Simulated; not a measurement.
# Mn3I: one candidate structure, part 3 of 3

Where does Mn3I go from the start given, A15 type (Pm-3n, No. 223)?

DFT PBE, scalar-relativistic, plane waves, PAW.

### Step 4. Full relaxation

File input.yaml:

```yaml
crystal:
  lattice:
    - [4.9720053435, 0.0, 0.0]
    - [0.0, 4.9720053435, 0.0]
    - [0.0, 0.0, 4.9720053435]
  atoms:
    - { symbol: Mn, position: [0.0, 0.5, 0.25], spin: 3.06 }
    - { symbol: Mn, position: [0.0, 0.5, 0.75], spin: 3.06 }
    - { symbol: Mn, position: [0.25, 0.0, 0.5], spin: 3.06 }
    - { symbol: Mn, position: [0.75, 0.0, 0.5], spin: 3.06 }
    - { symbol: Mn, position: [0.5, 0.75, 0.0], spin: 3.06 }
    - { symbol: Mn, position: [0.5, 0.25, 0.0], spin: 3.06 }
    - { symbol: I, position: [0.0, 0.0, 0.0] }
    - { symbol: I, position: [0.5, 0.5, 0.5] }
basis:
  ecutwfc: 420
kpoints:
  mp_grid: { grid: [8, 8, 8] }
hamiltonian:
  xc: pbe
scf:
  occupations: { method: gaussian, width: 0.1 }
output:
  forces: true
  stress: true
  eigenvalues: true
  populations: true
magnetization:
  spin_polarized: true
relax:
  adjacent_minimum: "off"
  f_tol: 0.01
  max_steps: 80
  cell: { stress_tol: 0.05 }
```

Started as:

```bash
$ dft run input.yaml --threads 1 --pin off --max-ram 2560MiB --backend cpu --events-out ev --progress --plain --runs-dir out
```

Standard output:

```text
Warning: RAYON_NUM_THREADS=1 ignored (pool sized by the plan → 1); use --threads N
Engine: dft, aarch64-unknown-linux-gnu
Pseudopotentials: kind: paw
Pseudopotential: Mn, paw, valence charge 15, recommended cutoff 420 eV (normal), Mn.paw
Pseudopotential: I, paw, valence charge 17, recommended cutoff 420 eV (normal), I.paw
Functional definition: PBE
  parameter kappa = 0.804
  parameter beta = 0.06672455060314922
  exchange = pbe_x(kappa = kappa, mu = beta*pi^2/3)
  correlation = pbe_c(beta = beta)
Crystal: 8 atoms, lattice volume = 122.912 Å³
Basis set: ecut = 420 eV, 2469 PW (Γ), exchange–correlation on 72×72×72 points (8 copies of the dense FFT grid, shifted against one another)
Bands: 86, of which v1, the nominal top of the filled ones, is band 62 counted from 1 (61 counted from 0)
Symmetry: 48 space group operations
Space group: Pm-3n (ITA 223), of the structure as read, at distance tolerance 5.0e-5 Å
Magnetic group: BNS 223.104 (UNI 1606), of the structure as read, at distance tolerance 5.0e-5 Å
k-points: 35 of 512
Non-local potential: Mn, projectors of the file, l = 0: 3, l = 1: 2, l = 2: 3, l = 3: 1
Non-local potential: I, projectors of the file, l = 0: 2, l = 1: 2, l = 2: 2, l = 3: 2
PAW form: soft (Blöchl's): semilocal exchange-correlation on the pseudo side does not see the compensation charge
PAW one-centre angular grid: Mn, 590 points (default); XC on 64 Gauss nodes
PAW one-centre angular grid: I, 590 points (default); XC on 64 Gauss nodes
Initial density: superposition of atomic densities (chi_scale 0.1, normalization cell, long waves kept (reshape's long-wave potential 0.00 eV rms))
Starting moments: Σ|m| = 18.36 μB on 6 of 8 sites
Initial wavefunctions: pseudopotential atomic-orbital guess
Functional: x = pbe(κ = 0.804, μ = 0.2195149727645171), c = pbe(β = 0.06672455060314922)
SCF iter   1: F=—  HF=-38412.306785 eV  |F-HF|=—  |Δ(HF+E_count)|=         —  Δρ=1.02e-1 (↑1.02e-1 ↓6.12e-2)  dr2=4.72e1  dr2_m=9.81e-1  M=17.738 μB ∫|m|=18.360 μB  β_m=0.30  ethr=3.10e-3  ⟨swp⟩=5.4  Hψ=19529  notcnv=0  defer=46
Mixer restart at iter 1: flushing history
preconditioner: auto → Kerker (q_TF=auto, 2.732 Å⁻¹)  [metal: Δε(μ)=0.001 eV  Ē_g=7.154 eV  σ=0.100 eV  W_gap=0.01  n_scr=32 (ndim 8)  ℏωp=25.1 eV  f_vac=0.000  D(μ)=7.04/eV (n_scr^D=80)]
spin=Collinear: Kerker preconditioning applied to the charge; magnetization (m = ρ↑ − ρ↓) channel mixes plain (no charge-response kernel on spin).
SCF iter   2: F=—  HF=-38414.239714 eV  |F-HF|=—  |Δ(HF+E_count)|=    1.93e0  Δρ=5.14e-2 (↑5.14e-2 ↓4.25e-2)  dr2=2.21e1  dr2_m=2.12e-1  M=17.392 μB ∫|m|=18.014 μB  β_m=0.49  ethr=3.10e-3  ⟨swp⟩=3.7  Hψ=12693  notcnv=0  defer=695
SCF iter   3: F=—  HF=-38413.485397 eV  |F-HF|=—  |Δ(HF+E_count)|=   7.54e-1  Δρ=2.05e-2 (↑1.82e-2 ↓2.05e-2)  dr2=4.73e0  dr2_m=1.36e-2  M=17.056 μB ∫|m|=17.747 μB  β_m=0.60  ethr=3.10e-3  ⟨swp⟩=3.2  Hψ=10815  notcnv=0  defer=668
SCF iter   4: F=—  HF=-38411.672753 eV  |F-HF|=—  |Δ(HF+E_count)|=    1.81e0  Δρ=1.68e-2 (↑1.68e-2 ↓7.14e-3)  dr2=3.93e-1  dr2_m=3.53e-2  M=16.734 μB ∫|m|=17.444 μB  β_m=0.78  ethr=3.10e-3  ⟨swp⟩=3.1  Hψ=10830  notcnv=0  defer=652
SCF iter   5: F=—  HF=-38412.152170 eV  |F-HF|=—  |Δ(HF+E_count)|=   4.79e-1  Δρ=5.23e-3 (↑5.23e-3 ↓3.23e-3)  dr2=6.94e-2  dr2_m=1.29e-3  M=16.784 μB ∫|m|=17.455 μB  β_m=0.89  ethr=3.17e-4  ⟨swp⟩=2.1  Hψ=9399  notcnv=0  defer=642
SCF iter   6: F=—  HF=-38412.165097 eV  |F-HF|=—  |Δ(HF+E_count)|=         —  Δρ=1.72e-3 (↑1.72e-3 ↓5.72e-4)  dr2=4.60e-3  dr2_m=6.86e-4  M=16.843 μB ∫|m|=17.511 μB  β_m=0.89  ethr=5.60e-5  ⟨swp⟩=3.0  Hψ=11394  notcnv=0  defer=642
Mixer restart at iter 6: flushing history
SCF iter   7: F=—  HF=-38412.165419 eV  |F-HF|=—  |Δ(HF+E_count)|=   3.22e-4  Δρ=1.04e-3 (↑1.04e-3 ↓2.96e-4)  dr2=9.68e-4  dr2_m=3.49e-4  M=16.807 μB ∫|m|=17.475 μB  β_m=0.76  ethr=3.71e-6  ⟨swp⟩=2.6  Hψ=10512  notcnv=0  defer=642
SCF iter   8: F=—  HF=-38412.164946 eV  |F-HF|=—  |Δ(HF+E_count)|=   4.73e-4  Δρ=5.80e-4 (↑5.80e-4 ↓1.84e-4)  dr2=6.42e-4  dr2_m=6.86e-5  M=16.834 μB ∫|m|=17.502 μB  β_m=0.75  ethr=7.81e-7  ⟨swp⟩=2.0  Hψ=9638  notcnv=0  defer=642
SCF iter   9: F=—  HF=-38412.164812 eV  |F-HF|=—  |Δ(HF+E_count)|=   1.34e-4  Δρ=8.29e-5 (↑8.29e-5 ↓8.25e-5)  dr2=5.52e-5  dr2_m=9.85e-8  M=16.824 μB ∫|m|=17.492 μB  β_m=0.74  ethr=5.17e-7  ⟨swp⟩=2.0  Hψ=7173  notcnv=0  defer=642
SCF iter  10: F=—  HF=-38412.164780 eV  |F-HF|=—  |Δ(HF+E_count)|=   3.28e-5  Δρ=9.23e-5 (↑9.23e-5 ↓4.38e-5)  dr2=1.85e-5  dr2_m=1.04e-6  M=16.823 μB ∫|m|=17.491 μB  β_m=0.87  ethr=4.45e-8  ⟨swp⟩=2.2  Hψ=7747  notcnv=0  defer=640
SCF iter  11: F=—  HF=-38412.164777 eV  |F-HF|=—  |Δ(HF+E_count)|=   2.87e-6  Δρ=1.51e-5 (↑1.51e-5 ↓1.22e-5)  dr2=7.71e-7  dr2_m=5.45e-8  M=16.825 μB ∫|m|=17.493 μB  β_m=0.93  ethr=1.49e-8  ⟨swp⟩=2.0  Hψ=7458  notcnv=0  defer=640
SCF iter  12: F=—  HF=-38412.164776 eV  |F-HF|=—  |Δ(HF+E_count)|=   1.56e-7  Δρ=4.11e-6 (↑2.75e-6 ↓4.11e-6)  dr2=3.92e-8  dr2_m=5.04e-9  M=16.826 μB ∫|m|=17.493 μB  β_m=0.97  ethr=6.22e-10  ⟨swp⟩=2.2  Hψ=8201  notcnv=0  defer=640
SCF iter  13: F=-38412.164776 eV  HF=-38412.164776 eV  |F-HF|=5.17e-10  |Δ(HF+E_count)|=   2.61e-9  Δρ=4.72e-7 (↑4.72e-7 ↓3.33e-7)  dr2=4.15e-10  dr2_m=5.31e-11  M=16.826 μB ∫|m|=17.494 μB  ethr=3.17e-11  ⟨swp⟩=10.7  Hψ=30153  notcnv=0
SCF 1 converged in 13 iterations: F = -38412.164776 eV  dr2 = 4.15e-10
relax step   1: F+E_penalty+E_count = -38412.16477647 eV  Δ(F+E_penalty+E_count) = +0.000e0 eV  max|allowed force component| = 9.830e-18 eV/Å  Δτ_max = 0.0000 Å  P = -0.824 GPa  Ω = 122.912 Å³  (13 SCF iters, dr2 threshold 1.00e-7 eV, accepted)
[... 17 lines left out ...]
relax step   2: F+E_penalty+E_count = -38412.16939975 eV  Δ(F+E_penalty+E_count) = -4.623e-3 eV  max|allowed force component| = 5.204e-17 eV/Å  Δτ_max = 0.0000 Å  P = -0.403 GPa  Ω = 121.814 Å³  energy of the carried Pulay correction = +3.830e-4 eV  (8 SCF iters, dr2 threshold 8.00e-7 eV, accepted)
[... 13 lines left out ...]
relax step   3: F+E_penalty+E_count = -38412.17094833 eV  Δ(F+E_penalty+E_count) = -1.549e-3 eV  max|allowed force component| = 4.055e-17 eV/Å  Δτ_max = 0.0000 Å  P = +0.045 GPa  Ω = 120.779 Å³  energy of the carried Pulay correction = +7.474e-4 eV  (8 SCF iters, dr2 threshold 4.07e-7 eV, accepted)
[... 13 lines left out ...]
relax step   4: F+E_penalty+E_count = -38412.17022492 eV  Δ(F+E_penalty+E_count) = +7.234e-4 eV  max|allowed force component| = 4.055e-17 eV/Å  Δτ_max = 0.0000 Å  P = +0.047 GPa  Ω = 120.779 Å³  stress off target by 4.73e-2 GPa  SCF on the basis re-selected at this cell (its energy is not comparable with the rows above)  (8 SCF iters)
basis re-selected at this cell: Δ(F+E_penalty+E_count) = +7.234e-4 eV, ΔP = +0.002 GPa vs the last step (what re-selecting the basis moved, of the pressure what is left beyond the Pulay correction that the steps carried, after the strain that the cell walked since its last selection, with what the two solves' SCF thresholds leave and, on support functions, any second-order correction that the steps lacked; it is no measure of the basis error at this ecutwfc). This SCF's stress stands 4.73e-2 GPa from its target on what of the cell is left free (relax.cell.stress_tol is 5.00e-2 GPa) and its largest allowed force component is 4.05e-17 eV/Å (relax.f_tol is 1.00e-2 eV/Å): within both
SCF converged after 8 iterations
Magnetization: 16.3662 μB (70.1831 up, 53.8169 down)
Absolute magnetization: 17.0230 μB (∫|ρ↑−ρ↓|, with the PAW one-centre terms)
Spin contamination: 0.3427 ħ² per cell (⟨S²⟩ above its minimum at these occupations)
Per-site moments (μB) at R_I (Å): [(2.669384027721871, 1.0195092171320834), (2.6693840277218714, 1.0195092171320834), (2.6693840277218714, 1.0195092171320834), (2.6693840277218714, 1.0195092171320834), (2.669384027721868, 1.0195092171320834), (2.669384027721868, 1.0195092171320834), (-0.027265917131331818, 1.139845956597466), (-0.027265917131332213, 1.139845956597466)]
Free energy (F): -38412.170225 eV
Harris-Foulkes:  -38412.170225 eV  (|F-HF|=1.46e-11)
Internal energy: -38412.133041 eV  (E = F + TS)
E sigma→0 (E₀):  -38412.151633 eV
Entropy (-TS):   -0.037184 eV (-4.648 meV/atom)
Fermi energy:    17.315379 eV
--- Per-component energies (eV) ---
  E_band       = -1668.939596
  E_kinetic    = 2226.770160
  E_local      = -13366.028572  (includes V_loc(G=0)·N_el)
  E_nonlocal   = 1299.648868
  E_hartree    = 5984.934766
  E_xc         = -938.455244
  E_vxc        = -1131.265495  (∫ρ·V_xc dr)
  E_paw        = -17458.836872  (= ΣΔE_a)
  E_vpaw       = -2667.934555  (= ΣTr[D̂ρ^β])
  E_aug_tail   = -0.000100  (compensation charges beyond the density's cutoff)
  E_ewald      = -16160.166047
  E_smearing   = -0.037184  (= −TS)
  E_closure    = 0.000000  (closes the sum)
  Σ components = -38412.170225   (vs F -38412.170225, Δ=0.00e0)
--- Forces (eV/Å), atoms counted from 1 ---
  atom   1  Mn    -0.00000000     0.00000000    -0.00000000
  atom   2  Mn     0.00000000    -0.00000000     0.00000000
  atom   3  Mn     0.00000000     0.00000000     0.00000000
  atom   4  Mn    -0.00000000    -0.00000000    -0.00000000
  atom   5  Mn    -0.00000000     0.00000000     0.00000000
  atom   6  Mn     0.00000000    -0.00000000    -0.00000000
  atom   7  I     -0.00000000     0.00000000     0.00000000
  atom   8  I     -0.00000000    -0.00000000     0.00000000
  max |Σ_I F_I| component: 1.39e-17 eV/Å
--- Stress (GPa, compression-positive) ---
        0.047264      -0.000000      -0.000000
       -0.000000       0.047264       0.000000
       -0.000000       0.000000       0.047264
  P = ⅓ Tr σ = 0.0473 GPa (0.473 kbar)
--- Band table (eV; the first three rows and the last of 70) ---
  k-point 0 ↑: bands = ["-62.7713", "-62.7599", "-62.7599", "-62.7116", "-62.7116", "-62.7116", "-31.6319", "-31.6319", "-31.6260", "-31.6260", "-31.6260", "-31.6010", "-31.5644", "-31.5644", "-31.5644", "-31.5618", "-31.5618", "-31.5618", "-31.5438", "-31.5438", "-31.5438", "-31.2155", "-31.2155", "-31.2155", "-30.6379", "-30.6379", "-30.6322", "-30.6322", "-30.6298", "-30.6298", "-30.6298", "-30.6284", "-30.6284", "-30.6284", "0.9056", "1.7311", "9.9674", "9.9674", "9.9674", "10.8820", "10.8820", "10.8820", "13.3273", "13.3273", "13.7787", "14.0015", "14.0015", "14.0015", "14.5926", "14.8337", "14.8337", "14.8337", "15.2378", "15.2378", "15.5409", "16.1420", "16.1420", "16.1420", "16.5495", "16.6926", "16.6926", "16.7755", "16.7755", "16.7755", "16.8146", "16.8146", "16.8146", "16.8777", "16.8777", "17.6961", "17.6961", "17.6961", "17.7210", "17.7210", "17.7210", "21.6235", "21.6235", "21.6235", "21.7991", "21.7991", "24.1770", "24.1770", "24.1770", "24.5873", "24.5873", "24.5873"]
[... 3 lines left out ...]
--- Relaxed structure (3 steps of the walk, 3 accepted, 1 SCFs on fresh bases) ---
  F+E_penalty+E_count = -38412.17022492 eV   max|allowed force component| = 4.055e-17 eV/Å   (the final SCF, on the basis selected at the relaxed cell)
  cell:  # Å, volume = 120.7790 Å³
    - [4.943074992155555, -1.2037062152420222e-34, -2.8888949165808538e-34]
    - [2.0061770254033704e-34, 4.943074992155555, 0.0]
    - [9.62964972193618e-35, 0.0, 4.943074992155555]
  atoms:
    - { symbol: Mn, position: [-1.6637845309239885e-35, 0.5, 0.25] }
    - { symbol: Mn, position: [-3.7260199233652077e-36, 0.5, 0.75] }
    - { symbol: Mn, position: [0.25, 1.4429973605073226e-34, 0.5] }
    - { symbol: Mn, position: [0.75, -2.2747004879021413e-35, 0.5] }
    - { symbol: Mn, position: [0.5, 0.75, 4.841934519703005e-36] }
    - { symbol: Mn, position: [0.5, 0.25, 4.841934519703005e-36] }
    - { symbol: I, position: [5.907412298127238e-36, -1.1449157666381068e-35, -6.719533984377031e-53] }
    - { symbol: I, position: [0.5, 0.5, 0.5] }
--- Löwdin populations: 8 sites ---
  site symbol       q [e]    m [muB]
     0     Mn     14.8261     2.8087
     1     Mn     14.8261     2.8087
     2     Mn     14.8261     2.8087
     3     Mn     14.8261     2.8087
     4     Mn     14.8261     2.8087
     5     Mn     14.8261     2.8087
     6      I     16.5333    -0.0347
     7      I     16.5333    -0.0347
  spilling = 0.015944 (of n_electrons = 124.000000)
```

Run time: 4 min. Hardware: 1 thread of Arm Neoverse V2, shared host; peak memory 0.82 GiB.

The steps of the relaxation:

| step | E - E(step 1) (eV/cell) | largest force component (eV/Å) | pressure (GPa) | volume (Å³) |
| --- | --- | --- | --- | --- |
| 1 | 0.0000 | 0.0000 | -0.82 | 122.91 |
| 2 | -0.0046 | 0.0000 | -0.40 | 121.81 |
| 3 | -0.0062 | 0.0000 | 0.04 | 120.78 |
| 4 | -0.0054 | 0.0000 | 0.05 | 120.78 |

Step 1 is the start. Step 4 repeats the geometry before it on a plane-wave basis chosen anew for that cell, so its energy need not be comparable with the rows above.

|  | before | after | change |
| --- | --- | --- | --- |
| a (Å) | 4.972 | 4.943 | -0.6 % |
| b (Å) | 4.972 | 4.943 | -0.6 % |
| c (Å) | 4.972 | 4.943 | -0.6 % |
| volume (Å³/atom) | 15.36 | 15.10 | -1.7 % |
| shortest distance (Å) | 2.486 | 2.472 | -0.6 % |
| space group (0.01 Å) | Pm-3n | Pm-3n | same |

Forces and stress were held to the start's 48 operations: a distortion of lower symmetry was not tested.

Site by site:

```tsv
atom	moment in the atom's sphere (μB)	Löwdin electrons
Mn1	2.67	14.83
Mn2	2.67	14.83
Mn3	2.67	14.83
Mn4	2.67	14.83
Mn5	2.67	14.83
Mn6	2.67	14.83
I7	-0.03	16.53
I8	-0.03	16.53
```

The Löwdin counts miss 1.98 of the 124 electrons, which the atomic orbitals do not span, so they are no charges.

### Step 5. Results

This closing draws on all 3 parts. Changes of volume or cell count from the first structure of part 1.

Formation energies count from the elements, computed with the same settings in runs not shown here.

```
                          quantity                                                                      value
                              cell  a = 4.943 Å, b = 4.943 Å, c = 4.943 Å, α = 90.00°, β = 90.00°, γ = 90.00°
                       space group                                                            Pm-3n (No. 223)
                            volume                                                              15.10 Å³/atom
                   gap on the mesh                                                               none (metal)
formation energy from the elements                                                             +0.853 eV/atom
                    largest moment                                                                    2.67 μB
```

In words: The space group stayed Pm-3n, and from the first guess the volume went from 21.14 to 15.10 Å³/atom. The formation energy of +0.85 eV/atom is positive, so the elements lie lower than this structure; another structure of the compound can lie lower. The runs treat I without spin-orbit coupling.
